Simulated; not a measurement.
# YScO2: from a guess to a relaxed structure, part 2 of 3

The task: take a trial cell of YScO2 to zero force and stress.

DFT PBE, scalar-relativistic, plane waves, PAW. Earlier steps stand in the parts before.

## (4) A loose first relaxation

input.yaml

```yaml
crystal:
  lattice:
    - [3.38478171, 0.0, 0.0]
    - [-1.69239085, 2.93130694, 0.0]
    - [0.0, 0.0, 7.1606196]
  atoms:
    - { symbol: "Y", position: [0.0, 0.0, 0.59074199] }
    - { symbol: Sc, position: [0.0, 0.0, 0.09700796] }
    - { symbol: O, position: [0.33333333, 0.66666667, 0.43192191], spin: 1.0 }
    - { symbol: O, position: [0.66666667, 0.33333333, 0.43192191], spin: 1.0 }
basis:
  ecutwfc: 420
kpoints:
  mp_grid: { grid: [6, 6, 4] }
hamiltonian:
  xc: pbe
scf:
  occupations: { method: gaussian, width: 0.1 }
  lower_state_search: "off"
output:
  forces: true
  stress: true
  eigenvalues: true
  populations: true
magnetization:
  spin_polarized: true
relax:
  adjacent_minimum: "off"
  f_tol: 0.04
  max_steps: 70
  cell: { stress_tol: 0.4 }
```

Run with:

```console
$ dft run input.yaml --threads 1 --pin off --max-ram 2560MiB --backend cpu --events-out ev --progress --plain --runs-dir out
```

The log of the run:

```text
Warning: RAYON_NUM_THREADS=1 ignored (pool sized by the plan → 1); use --threads N
Engine: dft, x86_64-unknown-linux-gnu
Pseudopotentials: kind: paw
Pseudopotential: Y, paw, valence charge 11, recommended cutoff 420 eV (normal), Y.paw
Pseudopotential: Sc, paw, valence charge 11, recommended cutoff 420 eV (normal), Sc.paw
Pseudopotential: O, paw, valence charge 6, recommended cutoff 420 eV (normal), O.paw
Functional definition: PBE
  parameter kappa = 0.804
  parameter beta = 0.06672455060314922
  exchange = pbe_x(kappa = kappa, mu = beta*pi^2/3)
  correlation = pbe_c(beta = beta)
Crystal: 4 atoms, lattice volume = 71.046 Å³
Basis set: ecut = 420 eV, 1415 PW (Γ), exchange–correlation on 48×48×96 points (8 copies of the dense FFT grid, shifted against one another)
Bands: 22, of which v1, the nominal top of the filled ones, is band 17 counted from 1 (16 counted from 0)
Symmetry: 12 space group operations
Space group: P6mm (ITA 183), of the structure as read, at distance tolerance 4.1e-5 Å
Magnetic group: BNS 183.185 (UNI 1415), of the structure as read, at distance tolerance 4.1e-5 Å
k-points: 21 of 144 (time reversal used)
Non-local potential: Y, projectors of the file, l = 0: 3, l = 1: 2, l = 2: 2, l = 3: 1
Non-local potential: Sc, projectors of the file, l = 0: 3, l = 1: 2, l = 2: 3, l = 3: 1
Non-local potential: O, projectors of the file, l = 0: 2, l = 1: 2, l = 2: 1
PAW form: soft (Blöchl's): semilocal exchange-correlation on the pseudo side does not see the compensation charge
PAW one-centre angular grid: Y, 590 points (default); XC on 64 Gauss nodes
PAW one-centre angular grid: Sc, 590 points (default); XC on 64 Gauss nodes
PAW one-centre angular grid: O, 110 points (default); XC on 64 Gauss nodes
Initial density: superposition of atomic densities (chi_scale 0.1, normalization cell, long waves 9 % of neutral atoms (reshape's long-wave potential 1.09 eV rms, cloud 2.56 Å wide))
Starting moments: Σ|m| = 2 μB on 2 of 4 sites
Initial wavefunctions: pseudopotential atomic-orbital guess
Functional: x = pbe(κ = 0.804, μ = 0.2195149727645171), c = pbe(β = 0.06672455060314922)
SCF iter   1: F=—  HF=-7137.088117 eV  |F-HF|=—  |Δ(HF+E_count)|=         —  Δρ=2.36e-1 (↑2.36e-1 ↓1.82e-1)  dr2=4.04e2  dr2_m=7.41e-1  M=0.857 μB ∫|m|=0.913 μB  β_m=0.30  ethr=3.10e-3  ⟨swp⟩=5.3  Hψ=4071  notcnv=0
preconditioner: auto → Kerker (q_TF=auto, 2.413 Å⁻¹)  [metal: Δε(μ)=0.006 eV  Ē_g=5.646 eV  σ=0.100 eV  W_gap=0.04  n_scr=22 (ndim 8)  ℏωp=18.7 eV  f_vac=0.000  D(μ)=8.07/eV (n_scr^D=112)]
spin=Collinear: Kerker preconditioning applied to the charge; magnetization (m = ρ↑ − ρ↓) channel mixes plain (no charge-response kernel on spin).
SCF iter   2: F=—  HF=-7121.024172 eV  |F-HF|=—  |Δ(HF+E_count)|=    1.61e1  Δρ=9.87e-2 (↑7.04e-2 ↓9.87e-2)  dr2=2.46e1  dr2_m=3.24e-1  M=0.535 μB ∫|m|=0.744 μB  β_m=0.30  ethr=3.10e-3  ⟨swp⟩=4.3  Hψ=2916  notcnv=0  defer=4
SCF iter   3: F=—  HF=-7118.621206 eV  |F-HF|=—  |Δ(HF+E_count)|=    2.40e0  Δρ=3.52e-2 (↑3.14e-2 ↓3.52e-2)  dr2=8.33e0  dr2_m=1.41e-1  M=0.634 μB ∫|m|=0.744 μB  β_m=0.30  ethr=3.10e-3  ⟨swp⟩=3.1  Hψ=2170  notcnv=0  defer=14
SCF iter   4: F=—  HF=-7118.144281 eV  |F-HF|=—  |Δ(HF+E_count)|=   4.77e-1  Δρ=2.58e-2 (↑2.41e-2 ↓2.58e-2)  dr2=6.07e0  dr2_m=8.42e-2  M=0.626 μB ∫|m|=0.714 μB  β_m=0.30  ethr=3.10e-3  ⟨swp⟩=2.2  Hψ=1419  notcnv=0  defer=17
SCF iter   5: F=—  HF=-7117.304016 eV  |F-HF|=—  |Δ(HF+E_count)|=   8.40e-1  Δρ=3.19e-2 (↑3.19e-2 ↓2.38e-2)  dr2=4.28e0  dr2_m=5.68e-2  M=0.653 μB ∫|m|=0.717 μB  β_m=0.30  ethr=3.10e-3  ⟨swp⟩=4.0  Hψ=3003  notcnv=0  defer=15
Mixer restart at iter 5: flushing history
spin-set hold released at iteration 5 (site moments contracting): the magnetisation degrees of freedom join the quasi-Newton model from the next iteration; the mixer history was flushed
SCF iter   6: F=—  HF=-7117.007127 eV  |F-HF|=—  |Δ(HF+E_count)|=   2.97e-1  Δρ=2.49e-2 (↑1.04e-2 ↓2.49e-2)  dr2=5.39e-1  dr2_m=1.14e-1  M=0.428 μB ∫|m|=0.521 μB  β_m=0.32  ethr=3.10e-3  ⟨swp⟩=2.8  Hψ=1600  notcnv=0  defer=18
SCF iter   7: F=—  HF=-7116.974632 eV  |F-HF|=—  |Δ(HF+E_count)|=   3.25e-2  Δρ=1.42e-2 (↑1.42e-2 ↓7.71e-3)  dr2=5.10e-1  dr2_m=4.03e-2  M=0.560 μB ∫|m|=0.597 μB  β_m=0.40  ethr=1.58e-3  ⟨swp⟩=2.1  Hψ=1346  notcnv=1  defer=18
SCF iter   8: F=—  HF=-7116.980686 eV  |F-HF|=—  |Δ(HF+E_count)|=   6.05e-3  Δρ=1.48e-2 (↑5.94e-3 ↓1.48e-2)  dr2=2.67e-1  dr2_m=5.95e-2  M=0.362 μB ∫|m|=0.430 μB  β_m=0.24  ethr=1.50e-3  ⟨swp⟩=2.2  Hψ=1298  notcnv=0  defer=16
SCF iter   9: F=—  HF=-7116.987415 eV  |F-HF|=—  |Δ(HF+E_count)|=   6.73e-3  Δρ=9.44e-3 (↑3.54e-3 ↓9.44e-3)  dr2=8.43e-2  dr2_m=2.42e-2  M=0.432 μB ∫|m|=0.466 μB  β_m=0.50  ethr=7.85e-4  ⟨swp⟩=1.5  Hψ=1035  notcnv=0  defer=12
SCF iter  10: F=—  HF=-7116.997112 eV  |F-HF|=—  |Δ(HF+E_count)|=   9.70e-3  Δρ=3.11e-3 (↑3.11e-3 ↓2.79e-3)  dr2=3.27e-2  dr2_m=3.67e-3  M=0.589 μB ∫|m|=0.589 μB  β_m=0.75  ethr=2.48e-4  ⟨swp⟩=1.9  Hψ=1241  notcnv=0  defer=12
SCF iter  11: F=—  HF=-7117.002218 eV  |F-HF|=—  |Δ(HF+E_count)|=   5.11e-3  Δρ=1.84e-3 (↑1.55e-3 ↓1.84e-3)  dr2=5.00e-3  dr2_m=1.50e-3  M=0.711 μB ∫|m|=0.711 μB  β_m=0.87  ethr=9.61e-5  ⟨swp⟩=1.2  Hψ=1057  notcnv=0  defer=12
SCF iter  12: F=—  HF=-7117.004692 eV  |F-HF|=—  |Δ(HF+E_count)|=   2.47e-3  Δρ=5.13e-4 (↑2.83e-4 ↓5.13e-4)  dr2=4.28e-4  dr2_m=8.83e-5  M=0.818 μB ∫|m|=0.819 μB  β_m=0.94  ethr=1.47e-5  ⟨swp⟩=2.0  Hψ=1118  notcnv=0  defer=12
SCF iter  13: F=—  HF=-7117.004773 eV  |F-HF|=—  |Δ(HF+E_count)|=   8.05e-5  Δρ=5.09e-4 (↑2.06e-4 ↓5.09e-4)  dr2=6.15e-4  dr2_m=5.66e-5  M=0.824 μB ∫|m|=0.824 μB  β_m=0.94  ethr=1.26e-6  ⟨swp⟩=2.1  Hψ=1169  notcnv=0  defer=12
SCF iter  14: F=—  HF=-7117.004784 eV  |F-HF|=—  |Δ(HF+E_count)|=   1.08e-5  Δρ=2.17e-4 (↑1.35e-4 ↓2.17e-4)  dr2=2.88e-4  dr2_m=1.44e-6  M=0.839 μB ∫|m|=0.840 μB  β_m=0.84  ethr=1.26e-6  ⟨swp⟩=2.0  Hψ=1059  notcnv=0  defer=12
SCF iter  15: F=—  HF=-7117.004768 eV  |F-HF|=—  |Δ(HF+E_count)|=   1.54e-5  Δρ=1.32e-4 (↑6.13e-5 ↓1.32e-4)  dr2=5.96e-5  dr2_m=2.84e-6  M=0.838 μB ∫|m|=0.839 μB  β_m=0.92  ethr=8.48e-7  ⟨swp⟩=1.0  Hψ=912  notcnv=0  defer=12
SCF iter  16: F=—  HF=-7117.004749 eV  |F-HF|=—  |Δ(HF+E_count)|=   1.89e-5  Δρ=4.01e-5 (↑4.01e-5 ↓2.64e-5)  dr2=4.28e-7  dr2_m=6.79e-7  M=0.830 μB ∫|m|=0.830 μB  β_m=0.87  ethr=1.75e-7  ⟨swp⟩=1.9  Hψ=1032  notcnv=0  defer=12
SCF iter  17: F=—  HF=-7117.004750 eV  |F-HF|=—  |Δ(HF+E_count)|=   7.32e-7  Δρ=1.83e-5 (↑4.39e-6 ↓1.83e-5)  dr2=8.00e-7  dr2_m=5.25e-8  M=0.832 μB ∫|m|=0.833 μB  β_m=0.94  ethr=1.26e-9  ⟨swp⟩=2.0  Hψ=1553  notcnv=0  defer=12
iter 18 did not close the SCF: its close was put off for a magnetic moment that had not settled (scf_convergence_deferred on its scf_iter line)
SCF iter  18: F=-7117.004750 eV  HF=-7117.004750 eV  |F-HF|=4.67e-8  |Δ(HF+E_count)|=   6.35e-8  Δρ=4.24e-6 (↑2.12e-6 ↓4.24e-6)  dr2=6.44e-8  dr2_m=2.08e-9  M=0.832 μB ∫|m|=0.832 μB  β_m=0.97  ethr=2.94e-10  ⟨swp⟩=4.3  Hψ=3376  notcnv=0
SCF iter  19: F=-7117.004750 eV  HF=-7117.004750 eV  |F-HF|=1.84e-9  |Δ(HF+E_count)|=   7.21e-9  Δρ=8.10e-7 (↑8.10e-7 ↓6.18e-7)  dr2=3.07e-9  dr2_m=3.10e-11  M=0.832 μB ∫|m|=0.832 μB  ethr=1.90e-10  ⟨swp⟩=2.0  Hψ=2701  notcnv=0
the search or the solves at the SCF's close seem to have found levels that the self-consistency loop had missed (the run counts 2). By its estimate they hold under 1e-12 electrons; where the run keeps them, the occupations were computed again with them
SCF 1 converged in 19 iterations: F = -7117.004750 eV  dr2 = 3.07e-9
relax step   1: F+E_penalty+E_count = -7117.00475014 eV  Δ(F+E_penalty+E_count) = +0.000e0 eV  max|allowed force component| = 1.139e0 eV/Å  Δτ_max = 0.0000 Å  P = +11.214 GPa  Ω = 71.046 Å³  (19 SCF iters, dr2 threshold 1.00e-7 eV, accepted)
[... from here on, the SCF cycles and remarks between the steps are left out ...]
relax step   2: F+E_penalty+E_count = -7118.18293419 eV  Δ(F+E_penalty+E_count) = -1.178e0 eV  max|allowed force component| = 1.208e0 eV/Å  Δτ_max = 0.1212 Å  P = +3.413 GPa  Ω = 75.043 Å³  energy of the carried Pulay correction = -7.661e-3 eV  (14 SCF iters, dr2 threshold 4.00e-7 eV, accepted)
relax step   3: F+E_penalty+E_count = -7118.86898094 eV  Δ(F+E_penalty+E_count) = -6.860e-1 eV  max|allowed force component| = 9.879e-1 eV/Å  Δτ_max = 0.1841 Å  P = +1.305 GPa  Ω = 74.524 Å³  energy of the carried Pulay correction = -6.689e-3 eV  (18 SCF iters, dr2 threshold 4.00e-7 eV, accepted)
relax step   4: F+E_penalty+E_count = -7119.37380787 eV  Δ(F+E_penalty+E_count) = -5.048e-1 eV  max|allowed force component| = 8.529e-1 eV/Å  Δτ_max = 0.1328 Å  P = -0.835 GPa  Ω = 72.634 Å³  energy of the carried Pulay correction = -3.093e-3 eV  (15 SCF iters, dr2 threshold 4.00e-7 eV, accepted)
relax step   5: F+E_penalty+E_count = -7119.66044202 eV  Δ(F+E_penalty+E_count) = -2.866e-1 eV  max|allowed force component| = 8.905e-1 eV/Å  Δτ_max = 0.1298 Å  P = -0.672 GPa  Ω = 69.294 Å³  energy of the carried Pulay correction = +3.497e-3 eV  (15 SCF iters, dr2 threshold 4.00e-7 eV, accepted)
relax step   6: F+E_penalty+E_count = -7119.71665055 eV  Δ(F+E_penalty+E_count) = -5.621e-2 eV  max|allowed force component| = 2.282e-1 eV/Å  Δτ_max = 0.1091 Å  P = -1.699 GPa  Ω = 68.495 Å³  energy of the carried Pulay correction = +5.121e-3 eV  (22 SCF iters, dr2 threshold 4.00e-7 eV, accepted)
relax step   7: F+E_penalty+E_count = -7119.72564595 eV  Δ(F+E_penalty+E_count) = -8.995e-3 eV  max|allowed force component| = 7.546e-2 eV/Å  Δτ_max = 0.0215 Å  P = -0.054 GPa  Ω = 66.905 Å³  energy of the carried Pulay correction = +8.407e-3 eV  (8 SCF iters, dr2 threshold 4.00e-7 eV, accepted)
relax step   8: F+E_penalty+E_count = -7119.72643245 eV  Δ(F+E_penalty+E_count) = -7.865e-4 eV  max|allowed force component| = 1.186e-1 eV/Å  Δτ_max = 0.0179 Å  P = +0.058 GPa  Ω = 67.413 Å³  energy of the carried Pulay correction = +7.348e-3 eV  (11 SCF iters, dr2 threshold 4.00e-7 eV, accepted)
relax step   9: F+E_penalty+E_count = -7119.72780949 eV  Δ(F+E_penalty+E_count) = -1.377e-3 eV  max|allowed force component| = 1.255e-2 eV/Å  Δτ_max = 0.0142 Å  P = -0.064 GPa  Ω = 67.271 Å³  energy of the carried Pulay correction = +7.643e-3 eV  (13 SCF iters, dr2 threshold 4.00e-7 eV, accepted)
relax step  10: F+E_penalty+E_count = -7119.76004734 eV  Δ(F+E_penalty+E_count) = -3.224e-2 eV  max|allowed force component| = 1.031e-2 eV/Å  Δτ_max = 0.0000 Å  P = +0.543 GPa  Ω = 67.271 Å³  stress off target by 9.16e-1 GPa  SCF on the basis re-selected at this cell (its energy is not comparable with the rows above)  (8 SCF iters)
relax step  11: F+E_penalty+E_count = -7119.76085466 eV  Δ(F+E_penalty+E_count) = -8.073e-4 eV  max|allowed force component| = 2.224e-2 eV/Å  Δτ_max = 0.0029 Å  P = +0.143 GPa  Ω = 67.501 Å³  energy of the carried Pulay correction = -4.904e-4 eV  (12 SCF iters, dr2 threshold 4.00e-7 eV, accepted)
relax step  12: F+E_penalty+E_count = -7119.76129351 eV  Δ(F+E_penalty+E_count) = -4.388e-4 eV  max|allowed force component| = 2.217e-2 eV/Å  Δτ_max = 0.0000 Å  P = +0.157 GPa  Ω = 67.501 Å³  stress off target by 2.48e-1 GPa  SCF on the basis re-selected at this cell (its energy is not comparable with the rows above)  (4 SCF iters)
basis re-selected at this cell: Δ(F+E_penalty+E_count) = -4.388e-4 eV, ΔP = +0.013 GPa vs the last step (what re-selecting the basis moved, of the pressure what is left beyond the Pulay correction that the steps carried, after the strain that the cell walked since its last selection, with what the two solves' SCF thresholds leave and, on support functions, any second-order correction that the steps lacked; it is no measure of the basis error at this ecutwfc). This SCF's stress stands 2.48e-1 GPa from its target on what of the cell is left free (relax.cell.stress_tol is 4.00e-1 GPa) and its largest allowed force component is 2.22e-2 eV/Å (relax.f_tol is 4.00e-2 eV/Å): within both
SCF converged after 4 iterations
Magnetization: -0.0000 μB (17.0000 up, 17.0000 down)
Absolute magnetization: 0.0001 μB (∫|ρ↑−ρ↓|, with the PAW one-centre terms)
Spin contamination: 0.0000 ħ² per cell (⟨S²⟩ above its minimum at these occupations)
Per-site moments (μB) at R_I (Å): [(-5.0823784278953e-6, 1.0216841393509761), (-9.96738774351498e-6, 1.0014117303476657), (6.889485221208236e-6, 0.8737093734395035), (6.8894852211548574e-6, 0.8737093734395035)]
Free energy (F): -7119.761294 eV
Harris-Foulkes:  -7119.761294 eV  (|F-HF|=6.20e-10)
Internal energy: -7119.738090 eV  (E = F + TS)
E sigma→0 (E₀):  -7119.749692 eV
Entropy (-TS):   -0.023204 eV (-5.801 meV/atom)
Fermi energy:    9.588382 eV
--- Per-component energies (eV) ---
  E_band       = -282.523309
  E_kinetic    = 917.318104
  E_local      = -2784.713086  (includes V_loc(G=0)·N_el)
  E_nonlocal   = 228.494767
  E_hartree    = 1057.001602
  E_xc         = -426.709939
  E_vxc        = -518.617416  (∫ρ·V_xc dr)
  E_paw        = -4095.559130  (= ΣΔE_a)
  E_vpaw       = -239.013688  (= ΣTr[D̂ρ^β])
  E_aug_tail   = 0.004731  (compensation charges beyond the density's cutoff)
  E_ewald      = -2015.575139
  E_smearing   = -0.023204  (= −TS)
  E_closure    = 0.000000  (closes the sum)
  Σ components = -7119.761294   (vs F -7119.761294, Δ=0.00e0)
--- Forces (eV/Å), atoms counted from 1 ---
  atom   1  Y     -0.00000000     0.00000000    -0.02216807
  atom   2  Sc     0.00000000     0.00000000     0.01521234
  atom   3  O      0.00000000     0.00000000     0.00347717
  atom   4  O      0.00000000    -0.00000000     0.00347717
  max |Σ_I F_I| component: 1.40e-6 eV/Å
--- Stress (GPa, compression-positive) ---
        0.248088       0.000000      -0.000000
       -0.000000       0.248088       0.000000
       -0.000000       0.000000      -0.026249
  P = ⅓ Tr σ = 0.1566 GPa (1.566 kbar)
--- Band table (eV; the first three rows and the last of 42) ---
  k-point 0 ↑: bands = ["-40.3811", "-33.1000", "-19.2879", "-18.8855", "-18.8855", "-13.3680", "-12.8818", "-12.8818", "-9.7032", "-6.1554", "3.7979", "3.9858", "3.9858", "7.1913", "7.2563", "7.2563", "7.7478", "9.4023", "11.7622", "11.7622", "12.5970", "12.5970"]
  k-point 1 ↑: bands = ["-40.3810", "-33.1010", "-19.2718", "-18.8854", "-18.8854", "-13.4045", "-12.8825", "-12.8825", "-9.6962", "-6.1554", "3.6756", "3.9890", "3.9890", "7.2924", "7.2924", "7.7186", "7.7430", "9.6744", "11.6543", "11.6543", "12.6006", "12.6006"]
  k-point 2 ↑: bands = ["-40.3808", "-33.1019", "-19.2556", "-18.8852", "-18.8852", "-13.4409", "-12.8831", "-12.8831", "-9.6893", "-6.1553", "3.5695", "3.9924", "3.9924", "7.3299", "7.3299", "7.7385", "8.3781", "9.9718", "11.5599", "11.5599", "12.4510", "12.6051"]
  k-point 20 ↓: bands = ["-40.3701", "-33.0598", "-19.2137", "-18.9734", "-18.9734", "-13.2818", "-13.2818", "-13.1905", "-8.1794", "-8.1794", "3.4021", "5.6791", "5.6791", "6.3938", "6.3938", "10.2917", "10.3556", "10.3556", "11.0843", "11.6593", "11.9608", "11.9608"]
--- Relaxed structure (10 steps of the walk, 10 accepted, 2 SCFs on fresh bases) ---
  F+E_penalty+E_count = -7119.76129351 eV   max|allowed force component| = 2.217e-2 eV/Å   (the final SCF, on the basis selected at the relaxed cell)
  cell:  # Å, volume = 67.5006 Å³
    - [3.6686279414457936, -3.128832984695995e-9, -3.4010555443522495e-17]
    - [-1.834313968013248, 3.177124995889884, 1.8060771851541912e-17]
    - [-7.195047452685063e-17, 2.5783694027221825e-18, 5.791210669815218]
  atoms:
    - { symbol: Y, position: [1.8200508442355925e-18, 1.7923862509329166e-27, 0.6062402644823546] }
    - { symbol: Sc, position: [9.576644573458385e-18, 9.431080350212903e-27, 0.1785559380081334] }
    - { symbol: O, position: [0.3333333333333332, 0.6666666666666665, 0.38339878375475606] }
    - { symbol: O, position: [0.6666666666666665, 0.3333333333333332, 0.38339878375475606] }
--- Löwdin populations: 4 sites ---
  site symbol       q [e]    m [muB]
     0      Y     10.4268    -0.0000
     1     Sc     10.1860    -0.0000
     2      O      6.5854     0.0000
     3      O      6.5854     0.0000
  spilling = 0.006362 (of n_electrons = 34.000000)
```

It took 67 s on 1 thread of Intel Xeon 6975P-C (Granite Rapids), shared host; peak memory 0.46 GiB.

Relaxation path:

```csv
step,E - E(step 1) (eV/cell),largest force component (eV/Å),pressure (GPa),volume (Å³)
1,0.0000,1.1385,11.21,71.05
2,-1.1782,1.2081,3.41,75.04
3,-1.8642,0.9879,1.30,74.52
4,-2.3691,0.8529,-0.84,72.63
5,-2.6557,0.8905,-0.67,69.29
6,-2.7119,0.2282,-1.70,68.49
7,-2.7209,0.0755,-0.05,66.90
8,-2.7217,0.1186,0.06,67.41
9,-2.7231,0.0125,-0.06,67.27
10,-2.7553,0.0103,0.54,67.27
11,-2.7561,0.0222,0.14,67.50
12,-2.7565,0.0222,0.16,67.50
```

Step 1 is the start. Steps 10, 12 each repeat the geometry before them on a plane-wave basis chosen anew, so the energy can jump there without any move.

|  | before | after | change |
| --- | --- | --- | --- |
| a (Å) | 3.385 | 3.669 | +8.4 % |
| b (Å) | 3.385 | 3.669 | +8.4 % |
| c (Å) | 7.161 | 5.791 | -19.1 % |
| volume (Å³/atom) | 17.76 | 16.88 | -5.0 % |
| shortest distance (Å) | 1.954 | 2.118 | +8.4 % |
| space group (0.01 Å) | P6mm | P6mm | same |

The run keeps the 12 symmetry operations of the start, so it could not have lowered the symmetry.

Site by site:

| atom | Löwdin electrons |
| --- | --- |
| Y1 | 10.43 |
| Sc2 | 10.19 |
| O3 | 6.59 |
| O4 | 6.59 |

The Löwdin counts miss 0.22 of the 34 electrons, which the atomic orbitals do not span, so they are no charges.

(Continued in part 3 of 3.)
